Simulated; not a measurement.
# HfO3F: the cost of one run

Method: DFT PBE, scalar-relativistic, plane waves, PAW.

### 1 Starting point

Symmetry: Pm-3m, No. 221, cubic system. Conventional cell: a = 3.632 Å, b = 3.632 Å, c = 3.632 Å, α = 90.00°, β = 90.00°, γ = 90.00°. Hf (site symmetry m-3m) is surrounded by 6 O at 1.82 Å. Around O (site symmetry 4/mmm) lie 2 Hf at 1.82 Å. Around F (site symmetry m-3m) lie 12 O at 2.57 Å.

Coordinates:

```cif
data_structure
_symmetry_space_group_name_H-M 'P 1'
_symmetry_Int_Tables_number 1
_cell_length_a 3.6317
_cell_length_b 3.6317
_cell_length_c 3.6317
_cell_angle_alpha 90.000
_cell_angle_beta 90.000
_cell_angle_gamma 90.000
_cell_volume 47.90
loop_
_atom_site_label
_atom_site_type_symbol
_atom_site_fract_x
_atom_site_fract_y
_atom_site_fract_z
_atom_site_occupancy
Hf1 Hf 0.00000 0.00000 0.00000 1
O1 O 0.50000 0.00000 0.00000 1
O2 O 0.00000 0.50000 0.00000 1
O3 O 0.00000 0.00000 0.50000 1
F1 F 0.50000 0.50000 0.50000 1
```

Recipe of the guess: species swapped into a database cell of BaTiO3 (Pm-3m, No. 221), with F on the Ba sites and Hf on the Ti sites. Lengths come from tabulated atomic sizes and are only a guess.

### 2 A first look at the guess

The input, input.yaml:

```yaml
crystal:
  lattice:
    - [3.63172493, 0.0, 0.0]
    - [0.0, 3.63172493, 0.0]
    - [0.0, 0.0, 3.63172493]
  atoms:
    - { symbol: Hf, position: [0.0, 0.0, 0.0] }
    - { symbol: O, position: [0.5, 0.0, 0.0] }
    - { symbol: O, position: [0.0, 0.5, 0.0] }
    - { symbol: O, position: [0.0, 0.0, 0.5] }
    - { symbol: F, position: [0.5, 0.5, 0.5] }
basis:
  ecutwfc: 420
kpoints:
  mp_grid: { grid: [6, 6, 6] }
hamiltonian:
  xc: pbe
scf:
  occupations: { method: gaussian, width: 0.1 }
  lower_state_search: "off"
output:
  forces: true
  stress: true
  eigenvalues: true
```

Command:

```console
> dft run input.yaml --threads 1 --pin off --max-ram 2560MiB --backend cpu --events-out ev --progress --plain --runs-dir out
```

Q: Estimate wall time and peak memory on 1 thread of Intel Xeon Platinum 8259CL at 2.50GHz (Skylake/Cascade Lake), shared host.

About 2.6 s, with a peak of 0.39 GiB.
